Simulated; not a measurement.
# Sm4TaI: what a guessed cell relaxes into

The task: take a trial cell of Sm4TaI to zero force and stress.

Program: an electronic-structure code. Level of theory: DFT PBE, scalar-relativistic, plane waves, PAW; 4f electrons in the core of a trivalent norm-conserving potential. These are calculated values, not measurements.

## 1. Starting point

Symmetry: P4/mmm, No. 123, tetragonal system. The conventional cell has a = 5.175 Å, b = 5.175 Å, c = 7.761 Å, α = 90.00°, β = 90.00°, γ = 90.00°. Sm (site symmetry 2mm) has 2 I at 3.09 Å and 1 Sm at 3.39 Å and 2 Ta at 3.39 Å in its first shell of neighbours. Ta (site symmetry 4/mmm) is surrounded by 8 Sm at 3.39 Å and 2 I at 3.88 Å. Around I (site symmetry 4/mmm) lie 8 Sm at 3.09 Å and 2 Ta at 3.88 Å.

Coordinates:

```
Sm Ta I
1.0
     5.17519    0.00000    0.00000
     0.00000    5.17519    0.00000
     0.00000    0.00000    7.76138
Sm Ta I
4 1 1
Direct
  0.00000 0.50000 0.28187
  0.50000 0.00000 0.28187
  0.00000 0.50000 0.71813
  0.50000 0.00000 0.71813
  0.50000 0.50000 0.00000
  0.50000 0.50000 0.50000
```

A structure generator made this guess: random cell by space group and Wyckoff sites (P4/mmm, No. 123). Its size is a rough estimate.

## 2. A first look at the guess

Contents of input.yaml:

```yaml
crystal:
  lattice:
    - [5.17518937, 0.0, 0.0]
    - [0.0, 5.17518937, 0.0]
    - [0.0, 0.0, 7.76137701]
  atoms:
    - { symbol: Sm, position: [0.0, 0.5, 0.28186929] }
    - { symbol: Sm, position: [0.5, 0.0, 0.28186929] }
    - { symbol: Sm, position: [0.0, 0.5, 0.71813071] }
    - { symbol: Sm, position: [0.5, 0.0, 0.71813071] }
    - { symbol: Ta, position: [0.5, 0.5, 0.0] }
    - { symbol: I, position: [0.5, 0.5, 0.5] }
basis:
  ecutwfc: 690
kpoints:
  mp_grid: { grid: [4, 4, 2] }
hamiltonian:
  xc: pbe
  pseudopotentials:
    kind: paw
    paw: { Sm: "pseudopotentials/pbe/nc/lanthanide_3plus/Sm.nc.paw" }
scf:
  occupations: { method: gaussian, width: 0.1 }
  lower_state_search: "off"
output:
  forces: true
  stress: true
  eigenvalues: true
```

Launch:

```
$ dft run input.yaml --threads 1 --pin off --max-ram 2560MiB --backend cpu --events-out ev --progress --plain --runs-dir out
```

Standard output, shortened:

```text
[...]
SCF converged after 11 iterations
Free energy (F): -21802.378306 eV
[...]
E sigma→0 (E₀):  -21802.361734 eV
Entropy (-TS):   -0.033143 eV (-5.524 meV/atom)
Fermi energy:    9.834607 eV
[...]
--- Forces (eV/Å), atoms counted from 1 ---
  atom   1  Sm     0.00000000     0.00000000    -1.76348363
  atom   2  Sm     0.00000000     0.00000000    -1.76348363
  atom   3  Sm     0.00000000     0.00000000     1.76348363
  atom   4  Sm     0.00000000     0.00000000     1.76348363
  atom   5  Ta     0.00000000     0.00000000     0.00000000
  atom   6  I      0.00000000     0.00000000     0.00000000
[...]
--- Stress (GPa, compression-positive) ---
       -0.290869       0.000000       0.000000
        0.000000      -0.290869       0.000000
        0.000000       0.000000      -2.074285
  P = ⅓ Tr σ = -0.8853 GPa (-8.853 kbar)
--- Band table (eV; the first three rows and the last of 12) ---
[...]
```

Wall time 35 s (1 thread of Arm Neoverse N1, shared host); peak memory 0.6 GiB.

From the probe: pressure -0.9 GPa, largest force 1.76 eV/Å, gap on this mesh none (metal). A cheap, loose relaxation comes first.

## 3. Rough relaxation on the coarse mesh

Edit input.yaml of step 2 so:

```diff
@@ -28 +28,6 @@
   eigenvalues: true
+relax:
+  adjacent_minimum: "off"
+  f_tol: 0.04
+  max_steps: 70
+  cell: { stress_tol: 0.4 }
```

Launch:

```
$ dft run input.yaml --threads 1 --pin off --max-ram 2560MiB --backend cpu --events-out ev --progress --plain --runs-dir out
```

Standard output:

```text
Warning: RAYON_NUM_THREADS=1 ignored (pool sized by the plan → 1); use --threads N
Sm: read from a norm-conserving record beside PAW files; such a site has no one-centre terms, and under a hybrid no exact exchange with its core (scaled_semilocal), whatever hamiltonian.pseudopotentials.frozen_core_exchange says
Engine: dft, aarch64-unknown-linux-gnu
Pseudopotentials: kind: paw
Pseudopotential: Sm, nc, valence charge 11, recommended cutoff 680.284656 eV (normal), <dir>
Pseudopotential: Ta, paw, valence charge 13, recommended cutoff 420 eV (normal), Ta.paw
Pseudopotential: I, paw, valence charge 17, recommended cutoff 420 eV (normal), I.paw
Functional definition: PBE
  parameter kappa = 0.804
  parameter beta = 0.06672455060314922
  exchange = pbe_x(kappa = kappa, mu = beta*pi^2/3)
  correlation = pbe_c(beta = beta)
Crystal: 6 atoms, lattice volume = 207.870 Å³
Basis set: ecut = 690 eV, 8537 PW (Γ), exchange–correlation on 90×90×144 points (8 copies of the dense FFT grid, shifted against one another)
Bands: 45, of which v1, the nominal top of the filled ones, is band 37 counted from 1 (36 counted from 0)
Symmetry: 16 space group operations
Space group: P4/mmm (ITA 123), of the structure as read, at distance tolerance 5.9e-5 Å
k-points: 12 of 32
Non-local potential: Sm, projectors of the file, l = 0: 2, l = 1: 2, l = 2: 2, l = 3: 1
Non-local potential: Ta, projectors of the file, l = 0: 3, l = 1: 2, l = 2: 2, l = 3: 1
Non-local potential: I, projectors of the file, l = 0: 2, l = 1: 2, l = 2: 2, l = 3: 2
PAW form: soft (Blöchl's): semilocal exchange-correlation on the pseudo side does not see the compensation charge
PAW one-centre angular grid: Ta, 590 points (default); XC on 64 Gauss nodes
PAW one-centre angular grid: I, 590 points (default); XC on 64 Gauss nodes
Initial density: superposition of atomic densities (chi_scale 0.1, normalization cell, long waves kept (reshape's long-wave potential 0.08 eV rms))
Initial wavefunctions: pseudopotential atomic-orbital guess
Functional: x = pbe(κ = 0.804, μ = 0.2195149727645171), c = pbe(β = 0.06672455060314922)
SCF iter   1: F=—  HF=-21815.826706 eV  |F-HF|=—  |Δ(HF+E_count)|=         —  Δρ=8.04e-2  dr2=8.63e1  ethr=3.10e-3  ⟨swp⟩=7.8  Hψ=2423  notcnv=0
preconditioner: auto → Kerker (q_TF=auto, 2.297 Å⁻¹)  [metal: Δε(μ)=0.042 eV  Ē_g=3.351 eV  σ=0.100 eV  W_gap=0.23  n_scr=36 (ndim 8)  ℏωp=12.6 eV  f_vac=0.001  D(μ)=9.64/eV (n_scr^D=90)]
SCF iter   2: F=—  HF=-21807.359673 eV  |F-HF|=—  |Δ(HF+E_count)|=    8.47e0  Δρ=4.30e-2  dr2=2.49e1  ethr=3.10e-3  ⟨swp⟩=4.2  Hψ=1347  notcnv=0  defer=23
SCF iter   3: F=—  HF=-21802.736553 eV  |F-HF|=—  |Δ(HF+E_count)|=    4.62e0  Δρ=1.18e-2  dr2=2.41e0  ethr=3.10e-3  ⟨swp⟩=4.9  Hψ=1410  notcnv=0  defer=20
SCF iter   4: F=—  HF=-21802.391755 eV  |F-HF|=—  |Δ(HF+E_count)|=   3.45e-1  Δρ=4.76e-3  dr2=9.28e-2  ethr=3.10e-3  ⟨swp⟩=3.2  Hψ=929  notcnv=0  defer=19
SCF iter   5: F=—  HF=-21802.379657 eV  |F-HF|=—  |Δ(HF+E_count)|=   1.21e-2  Δρ=1.40e-3  dr2=8.82e-3  ethr=1.25e-4  ⟨swp⟩=2.9  Hψ=969  notcnv=0  defer=20
SCF iter   6: F=—  HF=-21802.378235 eV  |F-HF|=—  |Δ(HF+E_count)|=   1.42e-3  Δρ=5.88e-4  dr2=1.68e-3  ethr=1.19e-5  ⟨swp⟩=2.8  Hψ=913  notcnv=0  defer=20
SCF iter   7: F=—  HF=-21802.378277 eV  |F-HF|=—  |Δ(HF+E_count)|=   4.19e-5  Δρ=2.12e-4  dr2=3.52e-4  ethr=2.27e-6  ⟨swp⟩=2.1  Hψ=681  notcnv=0  defer=20
SCF iter   8: F=—  HF=-21802.378279 eV  |F-HF|=—  |Δ(HF+E_count)|=   2.05e-6  Δρ=7.79e-5  dr2=2.21e-5  ethr=4.76e-7  ⟨swp⟩=2.2  Hψ=783  notcnv=0  defer=20
SCF iter   9: F=—  HF=-21802.378305 eV  |F-HF|=—  |Δ(HF+E_count)|=   2.59e-5  Δρ=2.19e-5  dr2=1.88e-6  ethr=2.99e-8  ⟨swp⟩=2.5  Hψ=726  notcnv=0  defer=20
SCF iter  10: F=—  HF=-21802.378306 eV  |F-HF|=—  |Δ(HF+E_count)|=   5.96e-7  Δρ=6.47e-6  dr2=1.79e-7  ethr=2.54e-9  ⟨swp⟩=2.7  Hψ=922  notcnv=0  defer=20
SCF iter  11: F=-21802.378306 eV  HF=-21802.378306 eV  |F-HF|=4.69e-8  |Δ(HF+E_count)|=   1.34e-8  Δρ=2.79e-6  dr2=6.03e-8  ethr=1.35e-10  ⟨swp⟩=18.2  Hψ=3345  notcnv=0
SCF 1 converged in 11 iterations: F = -21802.378306 eV  dr2 = 6.03e-8
relax step   1: F+E_penalty+E_count = -21802.37830572 eV  Δ(F+E_penalty+E_count) = +0.000e0 eV  max|allowed force component| = 1.763e0 eV/Å  Δτ_max = 0.0000 Å  P = -0.885 GPa  Ω = 207.870 Å³  (11 SCF iters, dr2 threshold 1.00e-7 eV, accepted)
Crystal: 6 atoms, lattice volume = 203.704 Å³
Basis set: ecut = 690 eV, 8377 PW (Γ), exchange–correlation on 90×90×144 points (8 copies of the dense FFT grid, shifted against one another)
Initial density: handed on by an earlier stage of this run
Initial wavefunctions: those handed on with the density
SCF iter   1: F=—  HF=-21804.804567 eV  |F-HF|=—  |Δ(HF+E_count)|=         —  Δρ=3.44e-2  dr2=1.62e1  ethr=3.10e-3  ⟨swp⟩=11.0  Hψ=2586  notcnv=0
preconditioner: auto → Kerker (q_TF=auto, 2.305 Å⁻¹)  [metal: Δε(μ)=0.079 eV  Ē_g=3.332 eV  σ=0.100 eV  W_gap=0.39  n_scr=36 (ndim 8)  ℏωp=12.2 eV  f_vac=0.000  D(μ)=8.32/eV (n_scr^D=58)]
SCF iter   2: F=—  HF=-21803.854802 eV  |F-HF|=—  |Δ(HF+E_count)|=   9.50e-1  Δρ=1.88e-2  dr2=2.01e0  ethr=3.10e-3  ⟨swp⟩=3.9  Hψ=967  notcnv=0  defer=19
SCF iter   3: F=—  HF=-21803.625468 eV  |F-HF|=—  |Δ(HF+E_count)|=   2.29e-1  Δρ=7.78e-3  dr2=7.11e-1  ethr=2.72e-3  ⟨swp⟩=2.8  Hψ=724  notcnv=0  defer=15
SCF iter   4: F=—  HF=-21803.472618 eV  |F-HF|=—  |Δ(HF+E_count)|=   1.53e-1  Δρ=2.24e-3  dr2=5.40e-2  ethr=9.60e-4  ⟨swp⟩=3.6  Hψ=878  notcnv=0  defer=15
SCF iter   5: F=—  HF=-21803.466335 eV  |F-HF|=—  |Δ(HF+E_count)|=   6.28e-3  Δρ=9.60e-4  dr2=3.81e-3  ethr=7.29e-5  ⟨swp⟩=2.8  Hψ=869  notcnv=0  defer=13
SCF iter   6: F=—  HF=-21803.465789 eV  |F-HF|=—  |Δ(HF+E_count)|=   5.46e-4  Δρ=2.83e-4  dr2=5.57e-4  ethr=5.14e-6  ⟨swp⟩=2.2  Hψ=755  notcnv=0  defer=13
SCF iter   7: F=—  HF=-21803.465711 eV  |F-HF|=—  |Δ(HF+E_count)|=   7.78e-5  Δρ=9.70e-5  dr2=5.80e-5  ethr=7.53e-7  ⟨swp⟩=2.1  Hψ=720  notcnv=0  defer=13
SCF iter   8: F=—  HF=-21803.465705 eV  |F-HF|=—  |Δ(HF+E_count)|=   6.45e-6  Δρ=3.33e-5  dr2=3.54e-6  ethr=7.83e-8  ⟨swp⟩=2.1  Hψ=826  notcnv=0  defer=13
SCF iter   9: F=-21803.465706 eV  HF=-21803.465706 eV  |F-HF|=1.02e-8  |Δ(HF+E_count)|=   7.48e-7  Δρ=9.57e-6  dr2=2.55e-7  ethr=8.11e-10  ⟨swp⟩=16.3  Hψ=3011  notcnv=0
SCF 2 converged in 9 iterations: F = -21803.465706 eV  dr2 = 2.55e-7
relax step   2: F+E_penalty+E_count = -21803.46570580 eV  Δ(F+E_penalty+E_count) = -1.087e0 eV  max|allowed force component| = 9.843e-1 eV/Å  Δτ_max = 0.1950 Å  P = -0.694 GPa  Ω = 203.704 Å³  energy of the carried Pulay correction = +4.664e-5 eV  (9 SCF iters, dr2 threshold 6.00e-7 eV, accepted)
Crystal: 6 atoms, lattice volume = 198.181 Å³
Basis set: ecut = 690 eV, 8143 PW (Γ), exchange–correlation on 90×90×144 points (8 copies of the dense FFT grid, shifted against one another)
SCF iter   1: F=—  HF=-21805.237771 eV  |F-HF|=—  |Δ(HF+E_count)|=         —  Δρ=3.21e-2  dr2=1.37e1  ethr=3.10e-3  ⟨swp⟩=11.8  Hψ=2743  notcnv=0
preconditioner: auto → Kerker (q_TF=auto, 2.315 Å⁻¹)  [metal: Δε(μ)=0.042 eV  Ē_g=3.433 eV  σ=0.100 eV  W_gap=0.23  n_scr=36 (ndim 8)  ℏωp=12.4 eV  f_vac=0.000  D(μ)=9.50/eV (n_scr^D=90)]
SCF iter   2: F=—  HF=-21804.297035 eV  |F-HF|=—  |Δ(HF+E_count)|=   9.41e-1  Δρ=1.67e-2  dr2=1.66e0  ethr=3.10e-3  ⟨swp⟩=3.7  Hψ=921  notcnv=0  defer=16
SCF iter   3: F=—  HF=-21804.091457 eV  |F-HF|=—  |Δ(HF+E_count)|=   2.06e-1  Δρ=7.38e-3  dr2=8.09e-1  ethr=2.24e-3  ⟨swp⟩=2.8  Hψ=703  notcnv=0  defer=16
SCF iter   4: F=—  HF=-21803.983929 eV  |F-HF|=—  |Δ(HF+E_count)|=   1.08e-1  Δρ=2.84e-3  dr2=1.68e-1  ethr=1.09e-3  ⟨swp⟩=3.0  Hψ=700  notcnv=0  defer=16
SCF iter   5: F=—  HF=-21803.961972 eV  |F-HF|=—  |Δ(HF+E_count)|=   2.20e-2  Δρ=1.02e-3  dr2=7.48e-3  ethr=2.28e-4  ⟨swp⟩=2.2  Hψ=845  notcnv=0  defer=16
SCF iter   6: F=—  HF=-21803.960615 eV  |F-HF|=—  |Δ(HF+E_count)|=   1.36e-3  Δρ=2.58e-4  dr2=3.90e-4  ethr=1.01e-5  ⟨swp⟩=2.1  Hψ=795  notcnv=0  defer=16
SCF iter   7: F=—  HF=-21803.960584 eV  |F-HF|=—  |Δ(HF+E_count)|=   3.06e-5  Δρ=1.05e-4  dr2=8.93e-5  ethr=5.27e-7  ⟨swp⟩=2.1  Hψ=827  notcnv=0  defer=17
SCF iter   8: F=—  HF=-21803.960573 eV  |F-HF|=—  |Δ(HF+E_count)|=   1.11e-5  Δρ=2.83e-5  dr2=3.82e-6  ethr=1.21e-7  ⟨swp⟩=2.1  Hψ=692  notcnv=0  defer=17
SCF iter   9: F=—  HF=-21803.960573 eV  |F-HF|=—  |Δ(HF+E_count)|=   5.39e-7  Δρ=1.04e-5  dr2=6.12e-7  ethr=8.11e-10  ⟨swp⟩=16.1  Hψ=3048  notcnv=0
SCF iter  10: F=-21803.960572 eV  HF=-21803.960573 eV  |F-HF|=2.20e-8  |Δ(HF+E_count)|=   2.81e-8  Δρ=3.14e-6  dr2=4.30e-8  ethr=8.11e-10  ⟨swp⟩=5.1  Hψ=1887  notcnv=0
SCF 3 converged in 10 iterations: F = -21803.960572 eV  dr2 = 4.30e-8
relax step   3: F+E_penalty+E_count = -21803.96057250 eV  Δ(F+E_penalty+E_count) = -4.949e-1 eV  max|allowed force component| = 1.986e-1 eV/Å  Δτ_max = 0.1953 Å  P = +1.284 GPa  Ω = 198.181 Å³  energy of the carried Pulay correction = +1.100e-4 eV  (10 SCF iters, dr2 threshold 6.00e-7 eV, accepted)
[... 12 lines left out ...]
relax step   4: F+E_penalty+E_count = -21804.00564047 eV  Δ(F+E_penalty+E_count) = -4.507e-2 eV  max|allowed force component| = 1.848e-1 eV/Å  Δτ_max = 0.0595 Å  P = +0.399 GPa  Ω = 203.895 Å³  energy of the carried Pulay correction = +4.448e-5 eV  (7 SCF iters, dr2 threshold 6.00e-7 eV, accepted)
[... 12 lines left out ...]
relax step   5: F+E_penalty+E_count = -21804.01503403 eV  Δ(F+E_penalty+E_count) = -9.394e-3 eV  max|allowed force component| = 1.195e-2 eV/Å  Δτ_max = 0.0262 Å  P = -0.167 GPa  Ω = 205.586 Å³  energy of the carried Pulay correction = +2.546e-5 eV  (7 SCF iters, dr2 threshold 6.00e-7 eV, accepted)
[... 12 lines left out ...]
relax step   6: F+E_penalty+E_count = -21804.01738136 eV  Δ(F+E_penalty+E_count) = -2.347e-3 eV  max|allowed force component| = 1.699e-2 eV/Å  Δτ_max = 0.0010 Å  P = -0.106 GPa  Ω = 205.099 Å³  energy of the carried Pulay correction = +3.092e-5 eV  (6 SCF iters, dr2 threshold 4.12e-7 eV, accepted)
Basis set: ecut = 690 eV, 8499 PW (Γ), exchange–correlation on 96×96×128 points (8 copies of the dense FFT grid, shifted against one another)
Initial wavefunctions: pseudopotential atomic-orbital guess (no wavefunctions were taken with the density)
iter 1 solved again at ethr=1.12e-6 eV; its pass at ethr=3.10e-3 eV (dr2=8.31e-4 eV) is discarded
SCF iter   1: F=—  HF=-21804.017349 eV  |F-HF|=—  |Δ(HF+E_count)|=         —  Δρ=6.05e-5  dr2=1.66e-7  ethr=1.12e-6  ⟨swp⟩=4.0  Hψ=4093  notcnv=0
eigensolver tolerance schedule: the retry pair's looser diagonalisation over-reported the residual by 5012.94 of it (diagonalisation noise at an unbounded share of the residual, at the tolerance the schedule requests for it); recorded, not acted on — ethr = c·dr2/N_el stays at c = 1.0e-1
preconditioner: auto → Kerker (q_TF=auto, 2.302 Å⁻¹)  [metal: Δε(μ)=0.049 eV  Ē_g=3.330 eV  σ=0.100 eV  W_gap=0.26  n_scr=36 (ndim 8)  ℏωp=12.2 eV  f_vac=0.000  D(μ)=8.33/eV (n_scr^D=66)]
SCF iter   2: F=—  HF=-21804.017462 eV  |F-HF|=—  |Δ(HF+E_count)|=   1.14e-4  Δρ=3.05e-5  dr2=5.14e-8  ethr=2.24e-10  ⟨swp⟩=4.8  Hψ=1611  notcnv=0
SCF iter   3: F=—  HF=-21804.017487 eV  |F-HF|=—  |Δ(HF+E_count)|=   2.46e-5  Δρ=3.80e-6  dr2=6.04e-9  ethr=6.94e-11  ⟨swp⟩=2.1  Hψ=964  notcnv=0
iter 4 did not close the SCF: its close was put off for the readings that it lacked (scf_convergence_deferred on its scf_iter line)
SCF iter   4: F=-21804.017487 eV  HF=-21804.017487 eV  |F-HF|=1.00e-8  |Δ(HF+E_count)|=   3.29e-7  Δρ=8.57e-7  dr2=2.12e-9  ethr=8.16e-12  ⟨swp⟩=2.3  Hψ=903  notcnv=0
iter 5 did not close the SCF: its close was put off for the readings that it lacked (scf_convergence_deferred on its scf_iter line)
SCF iter   5: F=-21804.017487 eV  HF=-21804.017487 eV  |F-HF|=5.97e-10  |Δ(HF+E_count)|=   1.02e-8  Δρ=2.68e-7  dr2=3.00e-10  ethr=2.86e-12  ⟨swp⟩=2.5  Hψ=924  notcnv=0
SCF iter   6: F=-21804.017487 eV  HF=-21804.017487 eV  |F-HF|=2.91e-11  |Δ(HF+E_count)|=  8.15e-10  Δρ=1.36e-7  dr2=2.38e-11  ethr=1.00e-12  ⟨swp⟩=5.2  Hψ=1911  notcnv=0
SCF 7 converged in 6 iterations: F = -21804.017487 eV  dr2 = 2.38e-11
relax step   7: F+E_penalty+E_count = -21804.01748732 eV  Δ(F+E_penalty+E_count) = -1.060e-4 eV  max|allowed force component| = 1.690e-2 eV/Å  Δτ_max = 0.0000 Å  P = -0.103 GPa  Ω = 205.099 Å³  stress off target by 3.84e-1 GPa  SCF on the basis re-selected at this cell (its energy is not comparable with the rows above)  (6 SCF iters)
basis re-selected at this cell: Δ(F+E_penalty+E_count) = -1.060e-4 eV, ΔP = +0.003 GPa vs the last step (what re-selecting the basis moved, of the pressure what is left beyond the Pulay correction that the steps carried, after the strain that the cell walked since its last selection, with what the two solves' SCF thresholds leave and, on support functions, any second-order correction that the steps lacked; it is no measure of the basis error at this ecutwfc). The dense FFT grid was sized anew with the basis: this SCF ran on 48×48×64 points, the steps before it on 45×45×72, so part of this shift can come from that change (see relax.cell in the input reference). This SCF's stress stands 3.84e-1 GPa from its target on what of the cell is left free (relax.cell.stress_tol is 4.00e-1 GPa) and its largest allowed force component is 1.69e-2 eV/Å (relax.f_tol is 4.00e-2 eV/Å): within both
SCF converged after 6 iterations
Free energy (F): -21804.017487 eV
Harris-Foulkes:  -21804.017487 eV  (|F-HF|=2.91e-11)
Internal energy: -21803.975822 eV  (E = F + TS)
E sigma→0 (E₀):  -21803.996655 eV
Entropy (-TS):   -0.041665 eV (-6.944 meV/atom)
Fermi energy:    10.096241 eV
--- Per-component energies (eV) ---
  E_band       = -968.571107
  E_kinetic    = 1591.520085
  E_local      = -5439.813809  (includes V_loc(G=0)·N_el)
  E_nonlocal   = 56.850118
  E_hartree    = 2213.899500
  E_xc         = -1430.214242
  E_vxc        = -1076.360523  (∫ρ·V_xc dr)
  E_paw        = -13212.504279  (= ΣΔE_a)
  E_vpaw       = -528.565753  (= ΣTr[D̂ρ^β])
  E_aug_tail   = -0.000018  (compensation charges beyond the density's cutoff)
  E_ewald      = -5583.713178
  E_smearing   = -0.041665  (= −TS)
  E_closure    = 0.000000  (closes the sum)
  Σ components = -21804.017487   (vs F -21804.017487, Δ=0.00e0)
--- Forces (eV/Å), atoms counted from 1 ---
  atom   1  Sm     0.00000000     0.00000000     0.01690326
  atom   2  Sm     0.00000000     0.00000000     0.01690326
  atom   3  Sm     0.00000000     0.00000000    -0.01690326
  atom   4  Sm     0.00000000     0.00000000    -0.01690326
  atom   5  Ta     0.00000000     0.00000000     0.00000000
  atom   6  I      0.00000000     0.00000000     0.00000000
  max |Σ_I F_I| component: 1.73e-17 eV/Å
--- Stress (GPa, compression-positive) ---
        0.037190       0.000000       0.000000
        0.000000       0.037190       0.000000
        0.000000       0.000000      -0.384012
  P = ⅓ Tr σ = -0.1032 GPa (-1.032 kbar)
--- Band table (eV; the first three rows and the last of 12) ---
  k-point 0: bands = ["-57.1401", "-37.1879", "-37.1841", "-37.1841", "-37.1404", "-37.1326", "-31.1922", "-31.1496", "-31.1485", "-31.1055", "-23.9038", "-23.5804", "-23.5804", "-11.0071", "-10.8838", "-10.7433", "-10.7433", "-10.6834", "-10.6834", "-10.4197", "-10.4197", "-10.3917", "-10.3684", "-10.3684", "-10.3273", "-4.8113", "4.1933", "4.8533", "4.8533", "6.3046", "7.7847", "8.6720", "8.8199", "9.3355", "9.5628", "10.2518", "10.3369", "10.3369", "10.4090", "10.4090", "10.9384", "11.5538", "11.8299", "12.0021", "12.0021"]
  k-point 1: bands = ["-57.1401", "-37.1879", "-37.1841", "-37.1841", "-37.1404", "-37.1326", "-31.1873", "-31.1534", "-31.1453", "-31.1100", "-23.9038", "-23.5804", "-23.5804", "-10.8807", "-10.7935", "-10.7256", "-10.7256", "-10.7018", "-10.7018", "-10.5364", "-10.4275", "-10.4082", "-10.4082", "-10.3797", "-10.3797", "-4.7835", "3.6868", "4.8968", "4.8968", "7.5284", "8.4277", "8.8103", "9.0519", "9.4761", "9.6366", "9.8865", "10.0480", "10.0480", "10.1161", "10.3591", "10.3591", "11.0485", "11.2581", "12.4405", "12.4405"]
  k-point 2: bands = ["-57.1401", "-37.1879", "-37.1841", "-37.1841", "-37.1404", "-37.1326", "-31.1863", "-31.1563", "-31.1420", "-31.1116", "-23.9053", "-23.5803", "-23.5775", "-10.9831", "-10.8951", "-10.7150", "-10.6978", "-10.6390", "-10.6386", "-10.4876", "-10.4689", "-10.4184", "-10.4159", "-10.3804", "-10.3372", "-4.7756", "4.3730", "4.5756", "4.8693", "6.8057", "8.1356", "8.9391", "8.9756", "9.4495", "9.6028", "10.0154", "10.0224", "10.1858", "10.1989", "10.6135", "10.8847", "11.3665", "11.4679", "11.4856", "12.2345"]
  k-point 11: bands = ["-57.1401", "-37.1878", "-37.1841", "-37.1841", "-37.1403", "-37.1326", "-31.1675", "-31.1675", "-31.1310", "-31.1310", "-23.9101", "-23.5744", "-23.5744", "-10.8229", "-10.8166", "-10.8166", "-10.7797", "-10.7785", "-10.7276", "-10.4735", "-10.4735", "-10.3930", "-10.3801", "-10.3542", "-10.3266", "-4.6844", "4.5409", "4.5409", "4.7198", "7.6116", "8.7126", "8.8299", "8.8299", "9.1037", "9.1037", "9.3151", "9.7240", "11.0419", "11.0419", "11.4648", "11.4968", "11.4968", "11.7657", "12.1081", "12.1081"]
--- Relaxed structure (6 steps of the walk, 6 accepted, 1 SCFs on fresh bases) ---
  F+E_penalty+E_count = -21804.01748732 eV   max|allowed force component| = 1.690e-2 eV/Å   (the final SCF, on the basis selected at the relaxed cell)
  cell:  # Å, volume = 205.0986 Å³
    - [5.288164770740529, -1.4301729734726844e-33, 0.0]
    - [-1.4301729734726844e-33, 5.288164770740529, 0.0]
    - [0.0, 0.0, 7.334200684573721]
  atoms:
    - { symbol: Sm, position: [2.8595456428586795e-35, 0.5, 0.2274281499841931] }
    - { symbol: Sm, position: [0.5, -8.601048110271985e-37, 0.2274281499841931] }
    - { symbol: Sm, position: [2.623319673632902e-35, 0.5, 0.7725718500158067] }
    - { symbol: Sm, position: [0.5, -1.950378515146158e-36, 0.7725718500158067] }
    - { symbol: Ta, position: [0.5, 0.5, 5.913627428408224e-19] }
    - { symbol: I, position: [0.5, 0.5, 0.5] }
```

Wall time 3.9 min (1 thread of Arm Neoverse N1, shared host); peak memory 0.64 GiB.

Relaxation path:

```csv
step,E - E(step 1) (eV/cell),largest force component (eV/Å),pressure (GPa),volume (Å³)
1,0.0000,1.7635,-0.89,207.87
2,-1.0874,0.9843,-0.69,203.70
3,-1.5823,0.1986,1.28,198.18
4,-1.6273,0.1848,0.40,203.89
5,-1.6367,0.0119,-0.17,205.59
6,-1.6391,0.0170,-0.11,205.10
7,-1.6392,0.0169,-0.10,205.10
```

Step 1 is the start. Step 7 repeats the geometry before it on a plane-wave basis chosen anew for that cell, so its energy need not be comparable with the rows above.

|  | before | after | change |
| --- | --- | --- | --- |
| a (Å) | 5.175 | 5.288 | +2.2 % |
| b (Å) | 5.175 | 5.288 | +2.2 % |
| c (Å) | 7.761 | 7.334 | -5.5 % |
| volume (Å³/atom) | 34.64 | 34.18 | -1.3 % |
| shortest distance (Å) | 3.092 | 3.126 | +1.1 % |
| space group (0.01 Å) | P4/mmm | P4/mmm | same |

Forces and stress were held to the start's 16 operations: a distortion of lower symmetry was not tested.

[end of part 1 of 2]
